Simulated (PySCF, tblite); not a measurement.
# C6H11F: deprotonation, NMR shifts, part 2 of 4

tblite 0.8.0 and PySCF 2.14.0. Atoms count from 0. Earlier steps stand in the parts before.

## (9) Single point (C6H10F−, C/C=C(/F)[CH-]CC): wB97X-D3(BJ)/ma-def2-SVP in benzonitrile

Geometry: GFN2-xTB.

What the job is given:

```
{"job": {"kind": "sp", "xc": "wB97X", "basis": "ma-def2-SVP", "d3": "d3bj", "grid": 2, "solvent": "benzonitrile"}, "charge": -1, "multiplicity": 1}
C     -2.663452     0.628758    -0.010916
C     -1.830129    -0.648217     0.236361
C     -0.381840    -0.495998    -0.096440
C      0.584774    -0.148999     0.819190
F      0.185241    -0.228956     2.167158
C      1.891691     0.245682     0.672776
C      2.552052     0.363526    -0.664186
H     -3.717085     0.479732     0.243880
H     -2.600609     0.922476    -1.058985
H     -2.271432     1.444355     0.593584
H     -2.282115    -1.457307    -0.361374
H     -1.937319    -0.920707     1.290482
H     -0.131111    -0.406754    -1.145145
H      2.529393     0.277626     1.546038
H      1.880730     0.838270    -1.385713
H      3.458922     0.972896    -0.596019
H      2.848702    -0.607546    -1.102426
```

The log of the run:

```text
final grid: 132576 points
cycle   1  E = -334.4489436035  dE = -2.672e-03  |g| = 2.951e-02  |ddm| = 9.907e-01
cycle   2  E = -334.4492684089  dE = -3.248e-04  |g| = 1.714e-02  |ddm| = 3.328e-01
cycle   3  E = -334.4493678785  dE = -9.947e-05  |g| = 4.635e-03  |ddm| = 6.904e-02
cycle   4  E = -334.4493887976  dE = -2.092e-05  |g| = 2.946e-03  |ddm| = 7.130e-02
cycle   5  E = -334.4493926996  dE = -3.902e-06  |g| = 7.231e-04  |ddm| = 1.909e-02
cycle   6  E = -334.4493937413  dE = -1.042e-06  |g| = 3.041e-04  |ddm| = 1.154e-02
cycle   7  E = -334.4493939313  dE = -1.900e-07  |g| = 1.368e-04  |ddm| = 6.012e-03
cycle   8  E = -334.4493939630  dE = -3.171e-08  |g| = 4.089e-05  |ddm| = 2.992e-03
cycle   9  E = -334.4493939664  dE = -3.377e-09  |g| = 1.408e-05  |ddm| = 1.271e-03
converged SCF energy = -334.4493939664
```

Run time: 26 s. Hardware: 1 thread of Intel Xeon at 2.70GHz, shared host; peak memory 0.85 GiB.

## (10) Optimising the geometry with GFN2-xTB

This step treats C6H10F−, `C[CH-]/C=C(\F)CC`.

What the job is given:

```
{"job": {"kind": "relax", "xc": "GFN2-xTB", "basis": "xTB"}, "charge": -1, "multiplicity": 1}
C     -2.722700     0.547700    -0.246000
C     -1.898500    -0.372200     0.594300
C     -0.550200    -0.654700    -0.031000
C      0.613700    -0.399000     0.486900
F      0.690000     0.092500     1.778300
C      1.952100    -0.632100    -0.111900
C      2.641900     0.709900    -0.430200
H     -3.690000     0.739500     0.238200
H     -2.902700     0.112100    -1.224400
H     -2.245100     1.506700    -0.365000
H     -1.737400     0.055600     1.595900
H     -0.605400    -1.056200    -1.035600
H      1.840900    -1.219800    -0.994800
H      2.588100    -1.189900     0.596600
H      2.056100     1.274600    -1.155300
H      2.715900     1.309100     0.503000
H      3.641000     0.541200    -0.811100
```

The log of the run:

```text
step      E/eV     max force
  0    -619.57117    5.484
  1    -619.81101    2.992
  2    -619.89386    0.434
  3    -619.90805    0.408
  4    -619.92805    0.684
  5    -619.95321    0.685
  6    -619.98213    0.488
  7    -620.01210    0.467
  8    -620.04606    0.495
  9    -620.08566    0.691
 10    -620.12506    0.635
 11    -620.15749    0.444
 12    -620.18831    0.373
 13    -620.22125    0.392
 14    -620.25354    0.459
 15    -620.28041    0.394
 16    -620.29985    0.392
 17    -620.31669    0.451
 18    -620.33513    0.327
 19    -620.35889    0.404
 20    -620.36908    0.299
 21    -620.38013    0.278
 22    -620.38760    0.196
 23    -620.39386    0.183
 24    -620.39782    0.127
 25    -620.40095    0.154
 26    -620.40385    0.147
 27    -620.40698    0.144
 28    -620.41012    0.134
 29    -620.41273    0.114
 30    -620.41471    0.098
 31    -620.41626    0.081
 32    -620.41743    0.080
 33    -620.41830    0.077
 34    -620.41900    0.084
 35    -620.41965    0.071
 36    -620.42032    0.053
 37    -620.42099    0.056
 38    -620.42159    0.059
 39    -620.42213    0.064
 40    -620.42259    0.048
 41    -620.42298    0.044
 42    -620.42337    0.054
 43    -620.42381    0.065
 44    -620.42426    0.053
 45    -620.42471    0.059
 46    -620.42523    0.062
 47    -620.42594    0.079
 48    -620.42689    0.106
 49    -620.42795    0.084
 50    -620.42897    0.060
 51    -620.42999    0.069
 52    -620.43119    0.118
 53    -620.43245    0.125
 54    -620.43329    0.068
 55    -620.43376    0.059
 56    -620.43423    0.050
 57    -620.43480    0.085
 58    -620.43532    0.083
 59    -620.43572    0.037
 60    -620.43594    0.034
 61    -620.43608    0.041
 62    -620.43624    0.045
 63    -620.43637    0.026
 64    -620.43645    0.024
 65    -620.43652    0.035
 66    -620.43662    0.049
 67    -620.43676    0.051
 68    -620.43692    0.030
 69    -620.43708    0.033
 70    -620.43725    0.039
 71    -620.43748    0.060
 72    -620.43778    0.064
 73    -620.43812    0.049
 74    -620.43842    0.047
 75    -620.43872    0.047
 76    -620.43905    0.072
 77    -620.43939    0.071
 78    -620.43972    0.052
 79    -620.44002    0.043
 80    -620.44026    0.040
 81    -620.44044    0.039
 82    -620.44062    0.031
 83    -620.44076    0.032
 84    -620.44089    0.038
 85    -620.44101    0.038
 86    -620.44112    0.023
 87    -620.44121    0.019
 88    -620.44127    0.024
 89    -620.44134    0.024
 90    -620.44144    0.025
 91    -620.44151    0.016
 92    -620.44154    0.016
 93    -620.44158    0.016
 94    -620.44163    0.025
 95    -620.44172    0.033
 96    -620.44182    0.026
 97    -620.44189    0.022
 98    -620.44195    0.020
 99    -620.44201    0.024
100    -620.44208    0.029
101    -620.44214    0.019
102    -620.44216    0.012
103    -620.44218    0.011
104    -620.44220    0.015
105    -620.44223    0.017
106    -620.44225    0.012
107    -620.44226    0.005
```

Along the way: (not every step is listed)

```csv
step,energy from step 0 (eV),largest force (eV/Å)
0,0.0000,5.4840
1,-0.2398,2.9922
2,-0.3227,0.4342
3,-0.3369,0.4080
4,-0.3569,0.6844
5,-0.3820,0.6852
6,-0.4110,0.4884
7,-0.4409,0.4670
8,-0.4749,0.4950
17,-0.7455,0.4512
26,-0.8327,0.1467
35,-0.8485,0.0711
44,-0.8531,0.0533
53,-0.8613,0.1251
62,-0.8651,0.0455
71,-0.8663,0.0602
80,-0.8691,0.0404
89,-0.8702,0.0244
98,-0.8708,0.0205
102,-0.8710,0.0124
103,-0.8710,0.0111
104,-0.8710,0.0148
105,-0.8711,0.0172
106,-0.8711,0.0117
107,-0.8711,0.0054
```

Distances of close pairs at the start and the end, largest changes first:

| bond | before (Å) | after (Å) | change (Å) |
| --- | --- | --- | --- |
| C1–C2 | 1.513 | 1.362 | -0.151 |
| C2–C3 | 1.299 | 1.396 | +0.097 |
| C3–F4 | 1.384 | 1.442 | +0.058 |
| C5–H12 | 1.066 | 1.096 | +0.030 |
| C0–H9 | 1.078 | 1.101 | +0.023 |
| C6–H15 | 1.111 | 1.088 | -0.023 |
| C1–H10 | 1.101 | 1.082 | -0.019 |
| C3–C5 | 1.485 | 1.501 | +0.016 |

The end geometry stands in the next job.

## (11) Infrared spectrum with GFN2-xTB

What the job is given:

```
{"job": {"kind": "ir", "xc": "GFN2-xTB", "basis": "xTB"}, "charge": -1, "multiplicity": 1}
C     -2.871514     0.489783    -0.297462
C     -1.616755     0.314154     0.501914
C     -0.474767    -0.232521    -0.000932
C      0.680112    -0.672599     0.648075
F      0.878486    -0.190853     1.992699
C      2.003551    -0.765537    -0.053797
C      2.639921     0.592114    -0.423315
H     -3.711435    -0.112434     0.088397
H     -2.706510     0.190661    -1.334764
H     -3.219403     1.534737    -0.304231
H     -1.671704     0.596602     1.545008
H     -0.488209    -0.512349    -1.057326
H      1.865360    -1.348020    -0.971986
H      2.713524    -1.310156     0.582654
H      1.970407     1.145796    -1.079365
H      2.793178     1.179811     0.479727
H      3.603359     0.465930    -0.927203
```

The log of the run:

```text
mode    cm-1     km/mol
  1      68.7      3.00
  2     104.4      5.50
  3     130.0      4.11
  4     140.6      1.74
  5     158.6      2.05
  6     203.6      0.05
  7     291.9      0.62
  8     325.0      0.49
  9     387.6      5.91
 10     463.8     81.65
 11     554.0      4.74
 12     569.2     36.24
 13     752.0     67.24
 14     802.1     33.54
 15     931.4     13.16
 16     932.4     26.66
 17     950.3     31.86
 18    1024.3     29.96
 19    1039.9      5.02
 20    1051.6      1.92
 21    1073.5     11.83
 22    1124.6     28.10
 23    1232.1      6.92
 24    1268.3     35.40
 25    1307.1     14.19
 26    1317.9     34.81
 27    1379.3     15.23
 28    1386.4     22.30
 29    1403.7     69.64
 30    1482.6      5.27
 31    1506.2      0.65
 32    1507.3      1.16
 33    1515.0      2.49
 34    1535.2     33.22
 35    1673.3    349.36
 36    2774.1    212.44
 37    2839.5    351.63
 38    2887.1    110.85
 39    2910.4     33.23
 40    2919.1    125.50
 41    2925.7    298.67
 42    2967.9    120.60
 43    3013.9     66.76
 44    3023.4     37.69
 45    3037.9    158.85
ZPE 364.220  H(298)-E 390.831  G(298)-E 276.425 kJ/mol  S 383.72 J/(mol K)
```

The strongest bands and the atoms that carry them (share of the mass-weighted mode):

| cm⁻¹ | km/mol | atoms |
| --- | --- | --- |
| 1673 | 349.4 | C2 52 %, C1 30 % |
| 2774 | 212.4 | H7 69 %, H9 23 % |
| 2840 | 351.6 | H9 71 %, H7 24 % |
| 2887 | 110.8 | H13 87 % |
| 2919 | 125.5 | H16 46 %, H11 40 % |
| 2926 | 298.7 | H16 40 %, H12 30 %, H11 20 % |
| 2968 | 120.6 | H8 92 % |
| 3038 | 158.8 | H10 92 % |

## (12) Single point (C6H10F−, C[CH-]/C=C(\F)CC): wB97X-D3(BJ)/ma-def2-SVP

Geometry: GFN2-xTB.

The job, as its differences from that of step 11:

```diff
@@ -1,2 +1,2 @@
-{"job": {"kind": "ir", "xc": "GFN2-xTB", "basis": "xTB"}, "charge": -1, "multiplicity": 1}
+{"job": {"kind": "sp", "xc": "wB97X", "basis": "ma-def2-SVP", "d3": "d3bj", "grid": 2}, "charge": -1, "multiplicity": 1}
 C     -2.871514     0.489783    -0.297462
```

The log of the run:

```text
coarse grid: 13808 points
cycle   1  E = -334.2285261845  dE =  7.976e-01  |g| = 5.411e-01  |ddm| = 4.828e+00
cycle   2  E = -334.2594758198  dE = -3.095e-02  |g| = 5.261e-01  |ddm| = 4.351e+00
cycle   3  E = -334.3076036324  dE = -4.813e-02  |g| = 6.712e-02  |ddm| = 1.340e+00
cycle   4  E = -334.3086339807  dE = -1.030e-03  |g| = 3.188e-02  |ddm| = 4.379e-01
cycle   5  E = -334.3089426638  dE = -3.087e-04  |g| = 5.849e-03  |ddm| = 3.964e-01
cycle   6  E = -334.3089651076  dE = -2.244e-05  |g| = 1.732e-03  |ddm| = 1.975e-01
cycle   7  E = -334.3089693595  dE = -4.252e-06  |g| = 1.088e-03  |ddm| = 1.026e-01
final grid: 132576 points
cycle   8  E = -334.3534878745  dE = -2.319e-05  |g| = 3.343e-03  |ddm| = 1.202e-01
cycle   9  E = -334.3534891646  dE = -1.290e-06  |g| = 2.834e-03  |ddm| = 1.398e-02
cycle  10  E = -334.3534906739  dE = -1.509e-06  |g| = 3.944e-04  |ddm| = 1.443e-02
cycle  11  E = -334.3534907306  dE = -5.668e-08  |g| = 2.059e-04  |ddm| = 6.398e-03
cycle  12  E = -334.3534907554  dE = -2.482e-08  |g| = 5.386e-05  |ddm| = 3.978e-03
cycle  13  E = -334.3534907629  dE = -7.480e-09  |g| = 3.182e-05  |ddm| = 2.670e-03
converged SCF energy = -334.3534907629
```

Wall time 24 s (1 thread of Intel Xeon at 2.70GHz, shared host); peak memory 0.68 GiB.

## (13) Single point (C₆H₁₀F−, C[CH-]/C=C(\F)CC): wB97X-D3(BJ)/ma-def2-SVP in benzonitrile

Geometry: GFN2-xTB.

The job, as its differences from that of step 12:

```diff
@@ -1,2 +1,2 @@
-{"job": {"kind": "sp", "xc": "wB97X", "basis": "ma-def2-SVP", "d3": "d3bj", "grid": 2}, "charge": -1, "multiplicity": 1}
+{"job": {"kind": "sp", "xc": "wB97X", "basis": "ma-def2-SVP", "d3": "d3bj", "grid": 2, "solvent": "benzonitrile"}, "charge": -1, "multiplicity": 1}
 C     -2.871514     0.489783    -0.297462
```

The log of the run:

```text
final grid: 132576 points
cycle   1  E = -334.4388467763  dE = -3.468e-03  |g| = 3.300e-02  |ddm| = 2.501e+00
cycle   2  E = -334.4392789803  dE = -4.322e-04  |g| = 1.932e-02  |ddm| = 5.803e-01
cycle   3  E = -334.4394047396  dE = -1.258e-04  |g| = 5.581e-03  |ddm| = 1.661e-01
cycle   4  E = -334.4394403736  dE = -3.563e-05  |g| = 2.665e-03  |ddm| = 1.441e-01
cycle   5  E = -334.4394465169  dE = -6.143e-06  |g| = 1.131e-03  |ddm| = 2.510e-02
cycle   6  E = -334.4394488556  dE = -2.339e-06  |g| = 4.214e-04  |ddm| = 1.716e-02
cycle   7  E = -334.4394494044  dE = -5.488e-07  |g| = 1.960e-04  |ddm| = 1.515e-02
cycle   8  E = -334.4394494598  dE = -5.544e-08  |g| = 7.653e-05  |ddm| = 4.726e-03
cycle   9  E = -334.4394494682  dE = -8.426e-09  |g| = 3.368e-05  |ddm| = 2.178e-03
converged SCF energy = -334.4394494682
```

Wall time 25 s (1 thread of Intel Xeon at 2.70GHz, shared host); peak memory 0.85 GiB.

## (14) Relaxing the molecule with GFN2-xTB

This step treats C6H10F−, `[CH2-]C/C(F)=C/CC`.

What the job is given:

```
{"job": {"kind": "relax", "xc": "GFN2-xTB", "basis": "xTB"}, "charge": -1, "multiplicity": 1}
C     -2.722700     0.547700    -0.246000
C     -1.898500    -0.372200     0.594300
C     -0.550200    -0.654700    -0.031000
C      0.613700    -0.399000     0.486900
F      0.690000     0.092500     1.778300
C      1.952100    -0.632100    -0.111900
C      2.641900     0.709900    -0.430200
H     -3.690000     0.739500     0.238200
H     -2.902700     0.112100    -1.224400
H     -2.245100     1.506700    -0.365000
H     -2.426000    -1.332400     0.741900
H     -1.739000     0.052900     1.602600
H     -0.608100    -1.047100    -1.018800
H      1.859500    -1.224100    -1.020300
H      2.573200    -1.171100     0.605900
H      2.715900     1.309100     0.503000
H      3.641000     0.541200    -0.811100
```

The log of the run:

```text
step      E/eV     max force
  0    -618.68187    2.836
  1    -618.78372    2.180
  2    -618.85056    0.858
  3    -618.87832    0.449
  4    -618.88939    0.278
  5    -618.89332    0.198
  6    -618.89658    0.177
  7    -618.90024    0.247
  8    -618.90449    0.220
  9    -618.90929    0.223
 10    -618.91400    0.177
 11    -618.91776    0.171
 12    -618.92019    0.139
 13    -618.92166    0.095
 14    -618.92273    0.079
 15    -618.92382    0.101
 16    -618.92483    0.095
 17    -618.92580    0.097
 18    -618.92695    0.113
 19    -618.92848    0.113
 20    -618.93022    0.120
 21    -618.93184    0.115
 22    -618.93340    0.092
 23    -618.93509    0.115
 24    -618.93688    0.122
 25    -618.93853    0.101
 26    -618.93991    0.081
 27    -618.94122    0.088
 28    -618.94283    0.115
 29    -618.94462    0.121
 30    -618.94614    0.104
 31    -618.94738    0.111
 32    -618.94872    0.129
 33    -618.95036    0.219
 34    -618.95335    0.206
 35    -618.95788    0.282
 36    -618.96093    0.163
 37    -618.96383    0.128
 38    -618.96809    0.241
 39    -618.97076    0.118
 40    -618.97333    0.107
 41    -618.97687    0.278
 42    -618.97943    0.123
 43    -618.98214    0.120
 44    -618.99067    0.423
 45    -618.99653    0.257
 46    -619.00442    0.247
 47    -619.01172    0.685
 48    -619.02860    0.244
 49    -619.04150    0.279
 50    -619.05130    0.899
 51    -619.07511    0.418
 52    -619.09325    0.400
 53    -619.11342    0.858
 54    -619.13478    0.376
 55    -619.15375    0.321
 56    -619.18728    0.538
 57    -619.20918    0.329
 58    -619.22518    0.337
 59    -619.24668    0.332
 60    -619.26010    0.350
 61    -619.27489    0.305
 62    -619.28734    0.286
 63    -619.29835    0.544
 64    -619.30712    0.184
 65    -619.31253    0.136
 66    -619.31650    0.088
 67    -619.31785    0.095
 68    -619.31911    0.083
 69    -619.32023    0.077
 70    -619.32189    0.078
 71    -619.32402    0.102
 72    -619.32622    0.100
 73    -619.32782    0.083
 74    -619.32904    0.084
 75    -619.33032    0.080
 76    -619.33187    0.094
 77    -619.33360    0.090
 78    -619.33507    0.075
 79    -619.33600    0.055
 80    -619.33653    0.044
 81    -619.33693    0.043
 82    -619.33736    0.049
 83    -619.33786    0.055
 84    -619.33850    0.058
 85    -619.33927    0.057
 86    -619.34016    0.081
 87    -619.34108    0.099
 88    -619.34193    0.101
 89    -619.34273    0.086
 90    -619.34364    0.076
 91    -619.34477    0.095
 92    -619.34613    0.094
 93    -619.34743    0.067
 94    -619.34827    0.049
 95    -619.34868    0.048
 96    -619.34895    0.043
 97    -619.34924    0.040
 98    -619.34956    0.039
 99    -619.34985    0.039
100    -619.35008    0.040
101    -619.35027    0.038
102    -619.35046    0.035
103    -619.35071    0.029
104    -619.35096    0.036
105    -619.35124    0.039
106    -619.35149    0.032
107    -619.35171    0.030
108    -619.35190    0.031
109    -619.35211    0.036
110    -619.35232    0.045
111    -619.35254    0.042
112    -619.35282    0.038
113    -619.35318    0.044
114    -619.35359    0.046
115    -619.35397    0.049
116    -619.35431    0.048
117    -619.35460    0.038
118    -619.35486    0.038
119    -619.35506    0.032
120    -619.35521    0.029
121    -619.35531    0.028
122    -619.35542    0.023
123    -619.35555    0.023
124    -619.35566    0.026
125    -619.35573    0.024
126    -619.35580    0.020
127    -619.35591    0.024
128    -619.35608    0.035
129    -619.35633    0.045
130    -619.35661    0.050
131    -619.35694    0.059
132    -619.35738    0.062
133    -619.35797    0.057
134    -619.35875    0.055
135    -619.35968    0.080
136    -619.36058    0.080
137    -619.36121    0.049
138    -619.36153    0.035
139    -619.36139    0.068
140    -619.36179    0.025
141    -619.36186    0.020
142    -619.36195    0.019
143    -619.36199    0.016
144    -619.36202    0.016
145    -619.36206    0.014
146    -619.36210    0.016
147    -619.36216    0.016
148    -619.36222    0.017
149    -619.36226    0.018
150    -619.36231    0.019
151    -619.36238    0.021
152    -619.36249    0.023
153    -619.36266    0.027
154    -619.36287    0.043
155    -619.36311    0.047
156    -619.36336    0.042
157    -619.36360    0.037
158    -619.36376    0.023
159    -619.36383    0.029
160    -619.36391    0.020
161    -619.36395    0.014
162    -619.36398    0.011
163    -619.36400    0.007
```

Relaxation path: (not every step is listed)

| step | energy from step 0 (eV) | largest force (eV/Å) |
| --- | --- | --- |
| 0 | 0.0000 | 2.8360 |
| 1 | -0.1019 | 2.1805 |
| 2 | -0.1687 | 0.8580 |
| 3 | -0.1965 | 0.4489 |
| 4 | -0.2075 | 0.2784 |
| 5 | -0.2115 | 0.1985 |
| 6 | -0.2147 | 0.1770 |
| 7 | -0.2184 | 0.2465 |
| 8 | -0.2226 | 0.2201 |
| 23 | -0.2532 | 0.1149 |
| 38 | -0.2862 | 0.2407 |
| 53 | -0.4316 | 0.8581 |
| 68 | -0.6372 | 0.0831 |
| 83 | -0.6560 | 0.0550 |
| 98 | -0.6677 | 0.0392 |
| 113 | -0.6713 | 0.0439 |
| 128 | -0.6742 | 0.0347 |
| 143 | -0.6801 | 0.0163 |
| 158 | -0.6819 | 0.0226 |
| 159 | -0.6820 | 0.0295 |
| 160 | -0.6820 | 0.0200 |
| 161 | -0.6821 | 0.0136 |
| 162 | -0.6821 | 0.0110 |
| 163 | -0.6821 | 0.0070 |

Distances of close pairs at the start and the end, largest changes first:

| bond | before (Å) | after (Å) | change (Å) |
| --- | --- | --- | --- |
| C2–C3 | 1.299 | 1.354 | +0.055 |
| C0–C1 | 1.494 | 1.535 | +0.041 |
| C5–C6 | 1.542 | 1.517 | -0.025 |
| C6–H16 | 1.082 | 1.104 | +0.022 |
| C2–H12 | 1.064 | 1.081 | +0.017 |
| C1–C2 | 1.513 | 1.499 | -0.013 |
| C1–H11 | 1.106 | 1.093 | -0.013 |
| C0–H9 | 1.078 | 1.088 | +0.010 |

The next job starts from the end point, and lists it.

## (15) Infrared spectrum with GFN2-xTB

What the job is given:

```
{"job": {"kind": "ir", "xc": "GFN2-xTB", "basis": "xTB"}, "charge": -1, "multiplicity": 1}
C     -2.309559     0.809983    -0.112143
C     -1.786948    -0.448028     0.595283
C     -0.494454    -0.930879     0.008327
C      0.730477    -0.726317     0.548897
F      0.768190    -0.282702     1.865388
C      2.059648    -0.756380    -0.101719
C      2.300786     0.675277    -0.541389
H     -3.237009     1.167630     0.341338
H     -2.496229     0.601352    -1.165154
H     -1.562944     1.598382    -0.051305
H     -2.555449    -1.231864     0.524772
H     -1.639530    -0.219925     1.653961
H     -0.530287    -1.305684    -1.005240
H      2.044414    -1.439115    -0.959212
H      2.832733    -1.086451     0.603366
H      1.506519     0.997000    -1.239735
H      2.274510     1.356713     0.327224
```

The log of the run:

```text
mode    cm-1     km/mol
  1      47.4      3.18
  2      85.7     17.79
  3     136.9      3.04
  4     183.0      0.88
  5     239.5     32.83
  6     258.2     11.73
  7     315.3     16.65
  8     373.9      2.50
  9     408.0      7.34
 10     463.1     37.54
 11     548.6     33.66
 12     671.0     15.30
 13     767.4    108.95
 14     825.9     33.12
 15     840.1    117.76
 16     871.5    229.19
 17     940.6     18.91
 18    1018.4     25.78
 19    1035.1     13.50
 20    1064.6      6.88
 21    1088.0      1.61
 22    1137.8      4.43
 23    1183.7     47.48
 24    1242.3     20.39
 25    1246.3     21.44
 26    1261.4      8.98
 27    1285.7     33.31
 28    1332.1     10.46
 29    1395.0      0.24
 30    1467.7     11.31
 31    1491.4      5.04
 32    1505.9      0.34
 33    1513.7      0.42
 34    1524.7     34.16
 35    1633.6    299.63
 36    2775.8    343.25
 37    2791.8    395.69
 38    2857.8    173.64
 39    2882.1    182.04
 40    2895.0    153.71
 41    2952.9    129.13
 42    2966.6     67.04
 43    3005.2     69.88
 44    3035.2     30.17
 45    3053.5    127.39
ZPE 362.585  H(298)-E 388.339  G(298)-E 276.403 kJ/mol  S 375.43 J/(mol K)
```

The strongest bands and the atoms that carry them (share of the mass-weighted mode):

```csv
cm⁻¹,km/mol,atoms
872,229.2,"H15 28 %, C6 27 %, H16 15 %"
1634,299.6,"C3 48 %, C2 44 %"
2776,343.2,H15 86 %
2792,395.7,H16 87 %
2858,173.6,H10 92 %
2882,182.0,"H14 81 %, H13 11 %"
2895,153.7,"H13 83 %, H14 12 %"
2953,129.1,H7 86 %
```

(Continued in part 3 of 4.)
